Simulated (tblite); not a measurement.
# One shape, several levels: C2H5AlO (SMILES [CH2]1O[CH2][AlH]1)

We compute a comparison of 3 runs (GFN2-xTB, GFN1-xTB, IPEA1-xTB) of C2H5AlO. 

The results are computed with tblite 0.8.0.

13 further runs of the same task are left out: 13 set aside as unsound or not needed.

**1. The system as given**

C2H5AlO: 9 atoms, total charge 0, spin state singlet. SMILES: `[CH2]1O[CH2][AlH]1`. One bond was lengthened or shortened from a relaxed shape.

Bond lengths: C1–O2 1.443 Å, O2–C3 1.443 Å, C1–Al4 1.993 Å, C3–Al4 1.993 Å, C1–H5 1.101 Å, C1–H6 1.092 Å, C3–H7 1.255 Å, C3–H8 1.101 Å, Al4–H9 1.544 Å. Some angles: C1–O2–C3 110.2°, O2–C1–Al4 75.0°, O2–C3–Al4 75.0°, C1–Al4–C3 72.9°, O2–C1–H5 110.4°, O2–C1–H6 106.8°, Al4–C1–H5 121.4°, Al4–C1–H6 126.1°, O2–C3–H7 106.8°, O2–C3–H8 110.3°.

**2. Energy and forces at GFN2-xTB (run 1)**

molecule.xyz reads:

```xyz
9

C     -0.523353     0.977182    -0.772809
O      0.696787     0.455642    -0.205179
C      0.556997    -0.955448     0.064041
Al    -1.106213    -0.124698     0.781991
H     -0.647853     0.621702    -1.807259
H     -0.424673     2.064202    -0.789859
H      1.562040    -1.297750     0.733740
H      0.555837    -1.525258    -0.877809
H     -1.718393     0.141652     2.174281
```

calc.py reads:

```python
import json
import numpy as np
from tblite.interface import Calculator
from tblite.interface import symbols_to_numbers

symbols = list(map(str, np.loadtxt("molecule.xyz", skiprows=2, usecols=0, dtype=str, ndmin=1)))
numbers = np.array(symbols_to_numbers(symbols))
positions = np.loadtxt("molecule.xyz", skiprows=2, usecols=(1, 2, 3), ndmin=2) / 0.52917721

calc = Calculator("GFN2-xTB", numbers, positions, charge=0, uhf=0)
calc.set("verbosity", 0)
calc.set("accuracy", 0.1)
result = calc.singlepoint()

print(f"Total energy: {result.get('energy') * 27.211386:.8f} eV")
eps = np.atleast_2d(result.get("orbital-energies")) * 27.211386
occ = np.atleast_2d(result.get("orbital-occupations"))
filled = occ.sum(axis=0) if eps.shape[0] == 1 else occ[0]
homo = np.nonzero(filled > 0.5)[0].max()
print("  MO   occupation   energy/eV")
for i in range(max(0, homo - 4), min(eps.shape[1], homo + 5)):
    print(f"{i + 1:4d} {filled[i]:10.4f} {eps[0, i]:12.4f}")
mu = result.get("dipole") * 2.541746
print(f"|mu|: {np.linalg.norm(mu):.4f} D, components " + " ".join(f"{c:.4f}" for c in mu))
q = result.get("charges")
g = result.get("gradient")
print("atom     charge      dE/dx        dE/dy        dE/dz   (Eh/bohr)")
for i, s in enumerate(symbols):
    print(f"{s:<2}{i + 1:<3} {q[i]:9.4f} {g[i, 0]:12.7f} {g[i, 1]:12.7f} {g[i, 2]:12.7f}")
print(f"gradient norm {np.linalg.norm(g):.6f} Eh/bohr")
out = {k: np.asarray(result.get(k)).tolist() for k in ("energy", "gradient", "charges", "dipole", "orbital-energies", "orbital-occupations")}
out.update(symbols=symbols, positions=(positions * 0.529177210903).tolist())
json.dump(out, open("results.json", "w"))
```

Run with:

```bash
$ python calc.py
```

The log of the run:

```text
Total energy: -323.26739993 eV
  MO   occupation   energy/eV
   7     2.0000     -12.7216
   8     2.0000     -12.3930
   9     2.0000     -11.5432
  10     2.0000     -10.6331
  11     2.0000      -9.9588
  12     0.0000      -6.8929
  13     0.0000      -5.3030
  14     0.0000      -4.9424
  15     0.0000      -3.6172
|mu|: 1.6961 D, components -1.2045 -0.8820 -0.8050
atom     charge      dE/dx        dE/dy        dE/dz   (Eh/bohr)
C 1     -0.0477   -0.0001842    0.0013964   -0.0002946
O 2     -0.3093   -0.0018264    0.0020308   -0.0003603
C 3     -0.0364   -0.0381501    0.0110764   -0.0268412
Al4      0.3627   -0.0019691    0.0008225   -0.0014067
H 5      0.0456   -0.0001958   -0.0000211   -0.0000851
H 6      0.0468   -0.0001540    0.0003545   -0.0003284
H 7      0.0234    0.0455676   -0.0157870    0.0317461
H 8      0.0514   -0.0034865    0.0002441   -0.0026806
H 9     -0.1366    0.0003984   -0.0001166    0.0002507
gradient norm 0.075287 Eh/bohr
```

Wall time 0.2 s (1 thread of Intel Xeon at 2.70GHz, shared host).

**3. Energy and forces at GFN1-xTB (run 2)**

start.xyz reads:

```xyz
9

C     -0.523353     0.977182    -0.772809
O      0.696787     0.455642    -0.205179
C      0.556997    -0.955448     0.064041
Al    -1.106213    -0.124698     0.781991
H     -0.647853     0.621702    -1.807259
H     -0.424673     2.064202    -0.789859
H      1.562040    -1.297750     0.733740
H      0.555837    -1.525258    -0.877809
H     -1.718393     0.141652     2.174281
```

run.py reads:

```python
# GFN1-xTB energy and gradient
import json
import numpy as np
from tblite.interface import Calculator
from tblite.interface import symbols_to_numbers

symbols = list(map(str, np.loadtxt("start.xyz", skiprows=2, usecols=0, dtype=str, ndmin=1)))
numbers = np.array(symbols_to_numbers(symbols))
positions = np.loadtxt("start.xyz", skiprows=2, usecols=(1, 2, 3), ndmin=2) / 0.52917721

xtb = Calculator("GFN1-xTB", numbers, positions, charge=0, uhf=0)
xtb.set("verbosity", 0)
xtb.set("accuracy", 0.1)
xtb.add("spin-polarization", 1.0)
result = xtb.singlepoint()

print(f"Energy: {result.get('energy'):.8f} Eh")
eps = np.atleast_2d(result.get("orbital-energies")) * 27.211386
occ = np.atleast_2d(result.get("orbital-occupations"))
filled = occ.sum(axis=0) if eps.shape[0] == 1 else occ[0]
homo = np.nonzero(filled > 0.5)[0].max()
print(f"HOMO {eps[0, homo]:.4f} eV")
if homo + 1 < eps.shape[1]:
    print(f"LUMO {eps[0, homo + 1]:.4f} eV, gap {eps[0, homo + 1] - eps[0, homo]:.4f} eV")
mu = result.get("dipole") * 2.541746
print(f"dipole: {np.linalg.norm(mu):.4f} D, components " + " ".join(f"{c:.4f}" for c in mu))
q = result.get("charges")
g = result.get("gradient")
print("atom     charge      dE/dx        dE/dy        dE/dz   (Eh/bohr)")
for i, s in enumerate(symbols):
    print(f"{s:<2}{i + 1:<3} {q[i]:9.4f} {g[i, 0]:12.7f} {g[i, 1]:12.7f} {g[i, 2]:12.7f}")
print(f"gradient norm {np.linalg.norm(g):.6f} Eh/bohr")
out = {k: np.asarray(result.get(k)).tolist() for k in ("energy", "gradient", "charges", "dipole", "orbital-energies", "orbital-occupations")}
out.update(symbols=symbols, positions=(positions * 0.529177210903).tolist())
json.dump(out, open("results.json", "w"))
```

Run with:

```bash
$ python run.py
```

The log of the run:

```text
Energy: -12.82433551 Eh
HOMO -10.7078 eV
LUMO -6.6652 eV, gap 4.0426 eV
dipole: 1.8938 D, components -1.5201 -0.9100 -0.6690
atom     charge      dE/dx        dE/dy        dE/dz   (Eh/bohr)
C 1      0.0547   -0.0000804    0.0044998   -0.0053545
O 2     -0.4087   -0.0046637    0.0004904   -0.0024387
C 3      0.0679   -0.0395645    0.0086294   -0.0323620
Al4      0.3218   -0.0000138    0.0105021    0.0225799
H 5      0.0183    0.0001783    0.0001348    0.0016091
H 6      0.0340    0.0006921   -0.0038774    0.0003544
H 7      0.0168    0.0469335   -0.0153775    0.0325782
H 8      0.0192   -0.0034088    0.0018078   -0.0009115
H 9     -0.1240   -0.0000727   -0.0068093   -0.0160550
gradient norm 0.084987 Eh/bohr
```

Run time: 0.16 s. Hardware: 1 thread of Intel Xeon at 2.70GHz, shared host.

**4. Energy and gradient at IPEA1-xTB (run 3)**

run.py reads:

```python
import json
import numpy as np
from tblite.interface import Calculator
from tblite.interface import symbols_to_numbers

geometry = """
C     -0.523353     0.977182    -0.772809
O      0.696787     0.455642    -0.205179
C      0.556997    -0.955448     0.064041
Al    -1.106213    -0.124698     0.781991
H     -0.647853     0.621702    -1.807259
H     -0.424673     2.064202    -0.789859
H      1.562040    -1.297750     0.733740
H      0.555837    -1.525258    -0.877809
H     -1.718393     0.141652     2.174281
"""
lines = [l.split() for l in geometry.strip().splitlines()]
symbols = [l[0] for l in lines]
numbers = np.array(symbols_to_numbers(symbols))
positions = np.array([l[1:4] for l in lines], float) / 0.529177210903

xtb = Calculator("IPEA1-xTB", numbers, positions, charge=0, uhf=0)
xtb.set("accuracy", 0.1)
xtb.add("spin-polarization", 1.0)
wfn = xtb.singlepoint()

print(f"total energy: {wfn.get('energy') * 2625.4996:.8f} kJ/mol")
eps = np.atleast_2d(wfn.get("orbital-energies")) * 27.211386
occ = np.atleast_2d(wfn.get("orbital-occupations"))
filled = occ.sum(axis=0) if eps.shape[0] == 1 else occ[0]
homo = np.nonzero(filled > 0.5)[0].max()
print(f"HOMO {eps[0, homo]:.4f} eV")
if homo + 1 < eps.shape[1]:
    print(f"LUMO {eps[0, homo + 1]:.4f} eV, gap {eps[0, homo + 1] - eps[0, homo]:.4f} eV")
mu = wfn.get("dipole") * 2.541746
print(f"|mu|: {np.linalg.norm(mu):.4f} D, components " + " ".join(f"{c:.4f}" for c in mu))
q = wfn.get("charges")
g = wfn.get("gradient")
print("atom     charge      dE/dx        dE/dy        dE/dz   (Eh/bohr)")
for i, s in enumerate(symbols):
    print(f"{s:<2}{i + 1:<3} {q[i]:9.4f} {g[i, 0]:12.7f} {g[i, 1]:12.7f} {g[i, 2]:12.7f}")
print(f"gradient norm {np.linalg.norm(g):.6f} Eh/bohr")
out = {k: np.asarray(wfn.get(k)).tolist() for k in ("energy", "gradient", "charges", "dipole", "orbital-energies", "orbital-occupations")}
out.update(symbols=symbols, positions=(positions * 0.529177210903).tolist())
json.dump(out, open("results.json", "w"))
```

Run with:

```bash
$ python run.py
```

The log of the run:

```text
------------------------------------------------------------
  cycle        total energy    energy error   density error
------------------------------------------------------------
      1     -13.50879289678  -1.3620767E+01   3.1895661E-01
      2     -13.57788755148  -6.9094655E-02   1.7318542E-01
      3     -13.56470555703   1.3181994E-02   7.1713298E-02
      4     -13.58673777651  -2.2032219E-02   7.0175104E-03
      5     -13.58700545632  -2.6767981E-04   3.8848116E-03
      6     -13.58713602317  -1.3056685E-04   6.9305126E-04
      7     -13.58714111535  -5.0921809E-06   1.3792716E-04
      8     -13.58714115779  -4.2438167E-08   4.8034964E-05
      9     -13.58714116157  -3.7840842E-09   9.3432757E-06
     10     -13.58714116252  -9.4785690E-10   2.1376276E-06
     11     -13.58714116256  -3.3855585E-11   5.2070502E-07
------------------------------------------------------------

 total:                                   0.014 sec
total energy: -35673.03368743 kJ/mol
HOMO -10.4221 eV
LUMO -6.3122 eV, gap 4.1099 eV
|mu|: 1.4412 D, components -1.1314 -0.6038 -0.6576
atom     charge      dE/dx        dE/dy        dE/dz   (Eh/bohr)
C 1     -0.0282    0.0064797    0.0123596   -0.0073289
O 2     -0.2424   -0.0108646   -0.0039300   -0.0071026
C 3     -0.0212   -0.0454901    0.0152196   -0.0425869
Al4      0.2531    0.0029560    0.0077807    0.0118496
H 5      0.0327   -0.0011146   -0.0026984    0.0014151
H 6      0.0443   -0.0013710   -0.0032833    0.0023432
H 7      0.0337    0.0638652   -0.0223055    0.0475055
H 8      0.0332   -0.0072056    0.0016140   -0.0033841
H 9     -0.1054   -0.0072550   -0.0047568   -0.0027108
gradient norm 0.108476 Eh/bohr
```

It took 0.27 s on 1 thread of Intel Xeon at 2.70GHz, shared host.

**5. Overview of the runs**

```
run      level  spin polarization  energy (Eh)  dipole moment (D)  HOMO energy (eV)  LUMO energy (eV)  wall time
  1   GFN2-xTB                  –   -11.879858               1.70             -9.96             -6.89      0.2 s
  2   GFN1-xTB                  1   -12.824336               1.89            -10.71             -6.67     0.16 s
  3  IPEA1-xTB                  1   -13.587141               1.44            -10.42             -6.31     0.27 s
```

**6. Summary of results**

| quantity | value |
| --- | --- |
| run 3: total energy | -13.58714 Eh |
| run 3: dipole moment | 1.44 D |
| run 3: HOMO energy | -10.42 eV |
| run 3: LUMO energy | -6.31 eV |
| run 3: HOMO–LUMO gap | 4.11 eV |
| run 3: largest force on an atom | 4.251 eV/Å |

**Reading.** The dipole moment (its size) runs from 1.44 D (IPEA1-xTB) to 1.89 D (GFN1-xTB). The HOMO–LUMO gap runs from 3.07 eV (GFN2-xTB) to 4.11 eV (IPEA1-xTB). Force-field and semi-empirical energies have zeros of their own, so their totals don't compare. All runs together took 0.63 s, the longest 0.27 s.
